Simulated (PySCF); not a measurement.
# Changing the system itself: SrF

Aim: change spin, charge, geometry, field or solvent of SrF, one at a time, and compare with the base run.

Program: PySCF 2.14.0. Level of theory: method and basis as typed in the scripts. These are calculated values, not measurements.

4 further runs of the same task are left out: 4 that didn't finish.

**1. The system as given**

SrF: 2 atoms, charge 0, spin multiplicity 2.

Bond lengths: Sr1–F2 2.162 Å.

**2. The base run**

input.py reads:

```python
from pyscf import gto, scf, mcscf

mol = gto.M(
    atom='Sr 0 0 0; F 0 0 2.162',
    basis='lanl2dz',
    ecp={'Sr': 'lanl2dz'},
    charge=0,
    spin=1,
    verbose=4,
)
mf = scf.ROHF(mol)
mf.kernel()
mc = mcscf.CASSCF(mf, 4, 5)
mc.kernel()
mc.analyze()
mf.dip_moment()
print('orbital energies (hartree):', mf.mo_energy[..., max(0, mol.nelec[1]-3):mol.nelec[0]+3].round(4))
```

On the command line:

```sh
OMP_NUM_THREADS=1 python input.py
```

The log of this run is left out.

In short: E(SCF) = -129.605472 Eh, 8 cycles, E(CAS) − E(SCF) = -0.01232 Eh, μ = 4.39 D (of the SCF density).

The bond length is a typed value, not an optimised one.

**3. Bond 2.097 Å**

Edit 1 changes bond length: 2.162 Å → 2.097 Å.

Changes to input.py since step 2:

```diff
@@ -3,3 +3,3 @@
 mol = gto.M(
-    atom='Sr 0 0 0; F 0 0 2.162',
+    atom='Sr 0 0 0; F 0 0 2.097',
     basis='lanl2dz',
```

On the command line:

```sh
OMP_NUM_THREADS=1 python input.py
```

Output:

```text
PySCF version 2.14.0

[INPUT] verbose = 4
[INPUT] num. atoms = 2
[INPUT] num. electrons = 19
[INPUT] charge = 0
[INPUT] spin (= nelec alpha-beta = 2S) = 1
[INPUT] symmetry False subgroup None
[INPUT] Mole.unit = angstrom
[INPUT] Symbol           X                Y                Z      unit          X                Y                Z       unit  Magmom
[INPUT]  1 Sr     0.000000000000   0.000000000000   0.000000000000 AA    0.000000000000   0.000000000000   0.000000000000 Bohr   0.0
[INPUT]  2 F      0.000000000000   0.000000000000   2.097000000000 AA    0.000000000000   0.000000000000   3.962755683213 Bohr   0.0

nuclear repulsion = 22.7114682798283
number of shells = 10
number of NR pGTOs = 48
number of NR cGTOs = 21
basis = lanl2dz
ecp = {'Sr': 'lanl2dz'}

******** <class 'pyscf.scf.rohf.ROHF'> ********
method = ROHF
initial guess = minao
damping factor = 0
level_shift factor = 0
DIIS = <class 'pyscf.scf.diis.CDIIS'>
diis_start_cycle = 1
diis_space = 8
diis_damp = 0
SCF conv_tol = 1e-09
SCF conv_tol_grad = None
SCF max_cycles = 50
direct_scf = True
direct_scf_tol = 1e-13
num. doubly occ = 9  num. singly occ = 1
Set gradient conv threshold to 3.16228e-05
init E= -131.441929250264

WARN: HOMO 0.0514911829408923 >= LUMO 0.0514911829408873

cycle= 1 E= -129.317966636976  delta_E= 2.12  |g|= 0.844  |ddm|= 2.49
  HOMO = -0.0944024559919638  LUMO = -0.0441286727347374  gap/eV = 1.36802
cycle= 2 E= -129.562089423807  delta_E= -0.244  |g|= 0.478  |ddm|= 2.27
  HOMO = -0.0962017617714119  LUMO = 0.00082299002538111  gap/eV = 2.64018
cycle= 3 E= -129.600976880204  delta_E= -0.0389  |g|= 0.0466  |ddm|= 0.231
  HOMO = -0.0966838638324652  LUMO = 0.025896249672672  gap/eV = 3.33557
cycle= 4 E= -129.601406266467  delta_E= -0.000429  |g|= 0.00209  |ddm|= 0.0356
  HOMO = -0.0963281808045209  LUMO = 0.0253424462104744  gap/eV = 3.31083
cycle= 5 E= -129.601409834075  delta_E= -3.57e-06  |g|= 0.000423  |ddm|= 0.00531
  HOMO = -0.0962163136940921  LUMO = 0.0253224580987124  gap/eV = 3.30724
cycle= 6 E= -129.601409985906  delta_E= -1.52e-07  |g|= 4.82e-05  |ddm|= 0.00133
  HOMO = -0.0962216717238653  LUMO = 0.0253367316874349  gap/eV = 3.30777
cycle= 7 E= -129.601409987402  delta_E= -1.5e-09  |g|= 8.45e-06  |ddm|= 8.11e-05
  HOMO = -0.0962233198615352  LUMO = 0.0253363381446624  gap/eV = 3.30781
cycle= 8 E= -129.601409987458  delta_E= -5.58e-11  |g|= 1e-06  |ddm|= 2.2e-05
  HOMO = -0.0962233566847916  LUMO = 0.025336318704719  gap/eV = 3.30781
Extra cycle  E= -129.601409987459  delta_E= -8.53e-13  |g|= 3.2e-07  |ddm|= 1.48e-06
converged SCF energy = -129.601409987459

******** <class 'pyscf.mcscf.mc1step.CASSCF'> ********
CAS (3e+2e, 4o), ncore = 7, nvir = 10
max_cycle_macro = 50
max_cycle_micro = 4
conv_tol = 1e-07
conv_tol_grad = None
orbital rotation max_stepsize = 0.02
orbital rotation threshold for CI restart = 0.01
augmented hessian ah_max_cycle = 30
augmented hessian ah_conv_tol = 1e-12
augmented hessian ah_linear dependence = 1e-14
augmented hessian ah_level shift = 1e-08
augmented hessian ah_start_tol = 2.5
augmented hessian ah_start_cycle = 3
augmented hessian ah_grad_trust_region = 3
kf_trust_region = 3
kf_interval = 4
ci_response_space = 4
ci_grad_trust_region = 3
with_dep4 0
natorb = False
canonicalization = True
sorting_mo_energy = False
ao2mo_level = 2
internal_rotation = False
******** <class 'pyscf.fci.direct_spin1.FCISolver'> ********
max. cycles = 50
conv_tol = 1e-08
davidson only = False
linear dependence = 1e-12
level shift = 0.001
max iter space = 12
nroots = 1
pspace_size = 400
spin = None
CASCI E = -129.601426381222  S^2 = 0.7500000
Set conv_tol_grad to 0.000316228
macro iter   1 (  5 JK    1 micro), CASSCF E = -129.601432676577  dE = -6.29535529e-06  S^2 = 0.7500000
               |grad[o]|=0.000208  |grad[c]|=0.0014  |ddm|=0.000239  |maxRot[o]|=0.0294
macro iter   2 ( 21 JK    4 micro), CASSCF E = -129.602336200507  dE = -9.03523930e-04  S^2 = 0.7500000
               |grad[o]|=0.000639  |grad[c]|=0.00871  |ddm|=0.0113  |maxRot[o]|=0.314
macro iter   3 ( 21 JK    4 micro), CASSCF E = -129.606254021400  dE = -3.91782089e-03  S^2 = 0.7500000
               |grad[o]|=0.00821  |grad[c]|=0.0115  |ddm|=0.0146  |maxRot[o]|=0.314
macro iter   4 ( 21 JK    4 micro), CASSCF E = -129.611292971631  dE = -5.03895023e-03  S^2 = 0.7500000
               |grad[o]|=0.0193  |grad[c]|=0.00761  |ddm|=0.00561  |maxRot[o]|=0.314
macro iter   5 ( 21 JK    4 micro), CASSCF E = -129.613671903917  dE = -2.37893229e-03  S^2 = 0.7500000
               |grad[o]|=0.0149  |grad[c]|=0.00227  |ddm|=0.0012  |maxRot[o]|=0.314
macro iter   6 ( 15 JK    4 micro), CASSCF E = -129.613696676267  dE = -2.47723502e-05  S^2 = 0.7500000
               |grad[o]|=0.0014  |grad[c]|=0.00827  |ddm|=0.000447  |maxRot[o]|=0.126
macro iter   7 (  7 JK    2 micro), CASSCF E = -129.613700634881  dE = -3.95861360e-06  S^2 = 0.7500000
               |grad[o]|=0.000232  |grad[c]|=0.00196  |ddm|=5.3e-05  |maxRot[o]|=0.0699
macro iter   8 (  7 JK    2 micro), CASSCF E = -129.613702003395  dE = -1.36851395e-06  S^2 = 0.7500000
               |grad[o]|=0.000154  |grad[c]|=0.00142  |ddm|=0.000385  |maxRot[o]|=0.0435
macro iter   9 (  7 JK    2 micro), CASSCF E = -129.613703563561  dE = -1.56016597e-06  S^2 = 0.7500000
               |grad[o]|=0.000149  |grad[c]|=0.00638  |ddm|=0.00094  |maxRot[o]|=0.0699
macro iter  10 (  7 JK    2 micro), CASSCF E = -129.613707299668  dE = -3.73610735e-06  S^2 = 0.7500000
               |grad[o]|=0.000225  |grad[c]|=0.00638  |ddm|=0.000899  |maxRot[o]|=0.0699
macro iter  11 (  7 JK    2 micro), CASSCF E = -129.613713006395  dE = -5.70672739e-06  S^2 = 0.7500000
               |grad[o]|=0.000341  |grad[c]|=0.00635  |ddm|=0.000802  |maxRot[o]|=0.0699
macro iter  12 (  7 JK    2 micro), CASSCF E = -129.613720435496  dE = -7.42910046e-06  S^2 = 0.7500000
               |grad[o]|=0.000456  |grad[c]|=0.00632  |ddm|=0.000694  |maxRot[o]|=0.0699
macro iter  13 (  7 JK    2 micro), CASSCF E = -129.613725044063  dE = -4.60856762e-06  S^2 = 0.7500000
               |grad[o]|=0.000564  |grad[c]|=0.00329  |ddm|=0.000307  |maxRot[o]|=0.0699
macro iter  14 (  7 JK    2 micro), CASSCF E = -129.613732262084  dE = -7.21802078e-06  S^2 = 0.7500000
               |grad[o]|=0.000636  |grad[c]|=0.00336  |ddm|=0.000196  |maxRot[o]|=0.0699
macro iter  15 (  7 JK    2 micro), CASSCF E = -129.613741904579  dE = -9.64249529e-06  S^2 = 0.7500000
               |grad[o]|=0.000701  |grad[c]|=0.00358  |ddm|=8.01e-05  |maxRot[o]|=0.0699
macro iter  16 (  7 JK    2 micro), CASSCF E = -129.613753731472  dE = -1.18268929e-05  S^2 = 0.7500000
               |grad[o]|=0.000763  |grad[c]|=0.00392  |ddm|=3.9e-05  |maxRot[o]|=0.0699
macro iter  17 (  7 JK    2 micro), CASSCF E = -129.613765196101  dE = -1.14646285e-05  S^2 = 0.7500000
               |grad[o]|=0.000809  |grad[c]|=0.00279  |ddm|=0.000326  |maxRot[o]|=0.0553
macro iter  18 (  7 JK    2 micro), CASSCF E = -129.613780168506  dE = -1.49724049e-05  S^2 = 0.7500000
               |grad[o]|=0.000772  |grad[c]|=0.00473  |ddm|=0.000179  |maxRot[o]|=0.0699
macro iter  19 (  7 JK    2 micro), CASSCF E = -129.613796546254  dE = -1.63777484e-05  S^2 = 0.7500000
               |grad[o]|=0.000758  |grad[c]|=0.00521  |ddm|=0.000221  |maxRot[o]|=0.0699
macro iter  20 (  7 JK    2 micro), CASSCF E = -129.613814065561  dE = -1.75193064e-05  S^2 = 0.7500000
               |grad[o]|=0.000731  |grad[c]|=0.00567  |ddm|=0.00024  |maxRot[o]|=0.0699
macro iter  21 (  7 JK    2 micro), CASSCF E = -129.613832357383  dE = -1.82918221e-05  S^2 = 0.7500000
               |grad[o]|=0.000701  |grad[c]|=0.00607  |ddm|=0.000259  |maxRot[o]|=0.0699
macro iter  22 (  7 JK    2 micro), CASSCF E = -129.613851418503  dE = -1.90611200e-05  S^2 = 0.7500000
               |grad[o]|=0.000668  |grad[c]|=0.00636  |ddm|=0.000263  |maxRot[o]|=0.0699
macro iter  23 (  7 JK    2 micro), CASSCF E = -129.613870332420  dE = -1.89139171e-05  S^2 = 0.7500000
               |grad[o]|=0.00066  |grad[c]|=0.00656  |ddm|=0.000292  |maxRot[o]|=0.0699
macro iter  24 (  7 JK    2 micro), CASSCF E = -129.613890559448  dE = -2.02270278e-05  S^2 = 0.7500000
               |grad[o]|=0.000689  |grad[c]|=0.00683  |ddm|=0.000467  |maxRot[o]|=0.0699
macro iter  25 ( 12 JK    3 micro), CASSCF E = -129.613928273736  dE = -3.77142882e-05  S^2 = 0.7500000
               |grad[o]|=0.00086  |grad[c]|=0.0255  |ddm|=0.00167  |maxRot[o]|=0.135
macro iter  26 (  7 JK    2 micro), CASSCF E = -129.613945633903  dE = -1.73601671e-05  S^2 = 0.7500000
               |grad[o]|=0.000741  |grad[c]|=0.00602  |ddm|=0.000251  |maxRot[o]|=0.0699
macro iter  27 (  7 JK    2 micro), CASSCF E = -129.613961413020  dE = -1.57791170e-05  S^2 = 0.7500000
               |grad[o]|=0.000606  |grad[c]|=0.00565  |ddm|=0.000252  |maxRot[o]|=0.0699
macro iter  28 (  7 JK    2 micro), CASSCF E = -129.613975395195  dE = -1.39821752e-05  S^2 = 0.7500000
               |grad[o]|=0.00062  |grad[c]|=0.00521  |ddm|=0.000243  |maxRot[o]|=0.0699
macro iter  29 (  7 JK    2 micro), CASSCF E = -129.613987154456  dE = -1.17592614e-05  S^2 = 0.7500000
               |grad[o]|=0.000656  |grad[c]|=0.00476  |ddm|=0.000237  |maxRot[o]|=0.0699
macro iter  30 (  7 JK    2 micro), CASSCF E = -129.613996299651  dE = -9.14519484e-06  S^2 = 0.7500000
               |grad[o]|=0.000691  |grad[c]|=0.00433  |ddm|=0.000231  |maxRot[o]|=0.0699
macro iter  31 (  7 JK    2 micro), CASSCF E = -129.614002502314  dE = -6.20266297e-06  S^2 = 0.7500000
               |grad[o]|=0.000686  |grad[c]|=0.00396  |ddm|=0.000229  |maxRot[o]|=0.0699
macro iter  32 (  7 JK    2 micro), CASSCF E = -129.614005540498  dE = -3.03818396e-06  S^2 = 0.7500000
               |grad[o]|=0.00061  |grad[c]|=0.00371  |ddm|=0.000242  |maxRot[o]|=0.0699
macro iter  33 (  9 JK    3 micro), CASSCF E = -129.614004308329  dE =  1.23216941e-06  S^2 = 0.7500000
               |grad[o]|=0.000404  |grad[c]|=0.00951  |ddm|=0.000484  |maxRot[o]|=0.0898
macro iter  34 ( 21 JK    4 micro), CASSCF E = -129.614003337675  dE =  9.70653701e-07  S^2 = 0.7500000
               |grad[o]|=0.000494  |grad[c]|=0.000774  |ddm|=6.43e-05  |maxRot[o]|=0.0449
macro iter  35 ( 19 JK    3 micro), CASSCF E = -129.614003917832  dE = -5.80156694e-07  S^2 = 0.7500000
               |grad[o]|=0.000262  |grad[c]|=0.000315  |ddm|=1.35e-05  |maxRot[o]|=0.0182
macro iter  36 (  6 JK    1 micro), CASSCF E = -129.614004881945  dE = -9.64112843e-07  S^2 = 0.7500000
               |grad[o]|=0.000124  |grad[c]|=0.000629  |ddm|=1.06e-05  |maxRot[o]|=0.024
macro iter  37 (  5 JK    1 micro), CASSCF E = -129.614005712596  dE = -8.30651061e-07  S^2 = 0.7500000
               |grad[o]|=6.37e-05  |grad[c]|=0.00106  |ddm|=5.07e-05  |maxRot[o]|=0.0329
macro iter  38 (  4 JK    1 micro), CASSCF E = -129.614005958325  dE = -2.45729126e-07  S^2 = 0.7500000
               |grad[o]|=0.000111  |grad[c]|=0.000545  |ddm|=2.02e-05  |maxRot[o]|=0.0198
macro iter  39 (  3 JK    1 micro), CASSCF E = -129.614006013127  dE = -5.48025696e-08  S^2 = 0.7500000
               |grad[o]|=0.000102  |grad[c]|=0.000256  |ddm|=1.77e-05  |maxRot[o]|=0.00756
1-step CASSCF converged in  39 macro (358 JK  88 micro) steps
CASSCF canonicalization
Density matrix diagonal elements [1.98913786 1.99981273 1.00002413 0.01102529]
CASSCF energy = -129.614006013127
CASCI E = -129.614006013127  E(CI) = -9.52841643838238  S^2 = 0.7500000
Natural occ [1.99981923 1.98944166 1.00001808 0.01072103]
Natural orbital (expansion on meta-Lowdin AOs) in CAS space
               #1        #2        #3        #4
0 Sr 4s         -0.00599   0.00002  -0.00114   0.00001
0 Sr 5s         -0.10504   0.00058   0.75183   0.00167
0 Sr 6s         -0.00660   0.00014   0.49030   0.00074
0 Sr 4px        -0.00014   0.00045   0.00000   0.00215
0 Sr 4py        -0.00002   0.00008   0.00000   0.00037
0 Sr 4pz        -0.02610   0.00013   0.01168   0.00006
0 Sr 5px         0.00041   0.05631  -0.00005   0.19919
0 Sr 5py         0.00008   0.00976  -0.00001   0.03453
0 Sr 5pz        -0.01312   0.00030  -0.33730   0.00294
0 Sr 6px         0.00020   0.02690  -0.00003   0.09929
0 Sr 6py         0.00004   0.00466  -0.00001   0.01721
0 Sr 6pz        -0.00759   0.00021  -0.24903   0.00163
1 F 1s          -0.08871   0.00019   0.00002   0.00000
1 F 2s          -0.97827   0.00822  -0.06363  -0.00051
1 F 3s          -0.03109   0.00024  -0.05315   0.00801
1 F 2px          0.00758   0.98058  -0.00002  -0.08537
1 F 2py          0.00142   0.16996  -0.00001  -0.01480
1 F 2pz          0.14795   0.00263   0.07629   0.00001
1 F 3px          0.00052   0.07304  -0.00001   0.95599
1 F 3py          0.00010   0.01266  -0.00000   0.16571
1 F 3pz          0.01328   0.00015   0.07570   0.00252
<mo_coeff-mcscf|mo_coeff-hf>  1      1        0.99626856
<mo_coeff-mcscf|mo_coeff-hf>  2      2        0.99910238
<mo_coeff-mcscf|mo_coeff-hf>  3      4        0.99981344
<mo_coeff-mcscf|mo_coeff-hf>  4      5        0.99963168
<mo_coeff-mcscf|mo_coeff-hf>  5      6        0.97049205
<mo_coeff-mcscf|mo_coeff-hf>  6      7        0.99512519
<mo_coeff-mcscf|mo_coeff-hf>  7      9        0.99981052
<mo_coeff-mcscf|mo_coeff-hf>  8      8        0.99958332
<mo_coeff-mcscf|mo_coeff-hf>  9      3       -0.96163869
<mo_coeff-mcscf|mo_coeff-hf>  10     10       0.99999713
<mo_coeff-mcscf|mo_coeff-hf>  11     18       0.96267571
<mo_coeff-mcscf|mo_coeff-hf>  12     12       0.99981274
<mo_coeff-mcscf|mo_coeff-hf>  13     11      -0.94019756
<mo_coeff-mcscf|mo_coeff-hf>  14     13       0.99932082
<mo_coeff-mcscf|mo_coeff-hf>  15     15       0.99981275
<mo_coeff-mcscf|mo_coeff-hf>  16     16       0.99327149
<mo_coeff-mcscf|mo_coeff-hf>  17     14       0.92421776
<mo_coeff-mcscf|mo_coeff-hf>  18     17       0.99999571
<mo_coeff-mcscf|mo_coeff-hf>  19     19       0.99981148
<mo_coeff-mcscf|mo_coeff-hf>  20     20       0.99996692
<mo_coeff-mcscf|mo_coeff-hf>  21     21       0.99999878
** Largest CI components **
  [alpha occ-orbitals] [beta occ-orbitals]            CI coefficient
  [0 1 2]              [0 1]                           0.997143755625
 ** Mulliken pop on meta-lowdin orthogonal AOs  **
 ** Mulliken pop  **
pop of  0 Sr 4s           1.99992
pop of  0 Sr 5s           0.60198
pop of  0 Sr 6s           0.24059
pop of  0 Sr 4px          1.99985
pop of  0 Sr 4py          1.99985
pop of  0 Sr 4pz          1.99879
pop of  0 Sr 5px          0.00695
pop of  0 Sr 5py          0.00471
pop of  0 Sr 5pz          0.11467
pop of  0 Sr 6px          0.00160
pop of  0 Sr 6py          0.00103
pop of  0 Sr 6pz          0.06295
pop of  1 F 1s            2.00000
pop of  1 F 2s            1.98437
pop of  1 F 3s            0.00519
pop of  1 F 2px           1.97105
pop of  1 F 2py           1.98515
pop of  1 F 2pz           1.97741
pop of  1 F 3px           0.02070
pop of  1 F 3py           0.00926
pop of  1 F 3pz           0.01397
 ** Mulliken atomic charges  **
charge of    0Sr =      0.96710
charge of    1F =     -0.96710
Mulliken spin population analysis on meta-Lowdin AOs:
 ** Mulliken pop on meta-lowdin orthogonal AOs  **
 ** Mulliken pop  **
pop of  0 Sr 4s           0.00000
pop of  0 Sr 5s           0.56524
pop of  0 Sr 6s           0.24039
pop of  0 Sr 4px          0.00000
pop of  0 Sr 4py          0.00000
pop of  0 Sr 4pz          0.00014
pop of  0 Sr 5px          0.00001
pop of  0 Sr 5py          0.00000
pop of  0 Sr 5pz          0.11377
pop of  0 Sr 6px          0.00000
pop of  0 Sr 6py          0.00000
pop of  0 Sr 6pz          0.06201
pop of  1 F 1s            0.00000
pop of  1 F 2s            0.00406
pop of  1 F 3s            0.00282
pop of  1 F 2px          -0.00008
pop of  1 F 2py          -0.00000
pop of  1 F 2pz           0.00582
pop of  1 F 3px           0.00007
pop of  1 F 3py           0.00000
pop of  1 F 3pz           0.00573
 ** Mulliken atomic charges  **
charge of    0Sr =      9.01843
charge of    1F =      8.98157
spop of 0 Sr 4s         0.00000
spop of 0 Sr 5s         0.56524
spop of 0 Sr 6s         0.24039
spop of 0 Sr 4px        0.00000
spop of 0 Sr 4py        0.00000
spop of 0 Sr 4pz        0.00014
spop of 0 Sr 5px        0.00001
spop of 0 Sr 5py        0.00000
spop of 0 Sr 5pz        0.11377
spop of 0 Sr 6px        0.00000
spop of 0 Sr 6py        0.00000
spop of 0 Sr 6pz        0.06201
spop of 1 F 1s          0.00000
spop of 1 F 2s          0.00406
spop of 1 F 3s          0.00282
spop of 1 F 2px        -0.00008
spop of 1 F 2py        -0.00000
spop of 1 F 2pz         0.00582
spop of 1 F 3px         0.00007
spop of 1 F 3py         0.00000
spop of 1 F 3pz         0.00573
Mulliken atomic spins:
spin of  0Sr =      0.98157
spin of  1F =      0.01843
Dipole moment(X, Y, Z, Debye):  0.00000, -0.00000, -4.08752
orbital energies (hartree): [-0.4726 -0.4692 -0.4692 -0.0962  0.0253  0.0253  0.0679]
```

Run time: 4.1 s. Hardware: 1 thread of Arm Neoverse V1, shared host.

Result: E(SCF) = -129.601410 Eh (+0.1105 eV from the base), 8 cycles, E(CAS) − E(SCF) = -0.01260 Eh, μ = 4.09 D (of the SCF density).

Natural occupations of the active orbitals: 2.00, 1.99, 1.00, 0.01. All lie within 0.1 of a whole number.

[end of part 1 of 3]
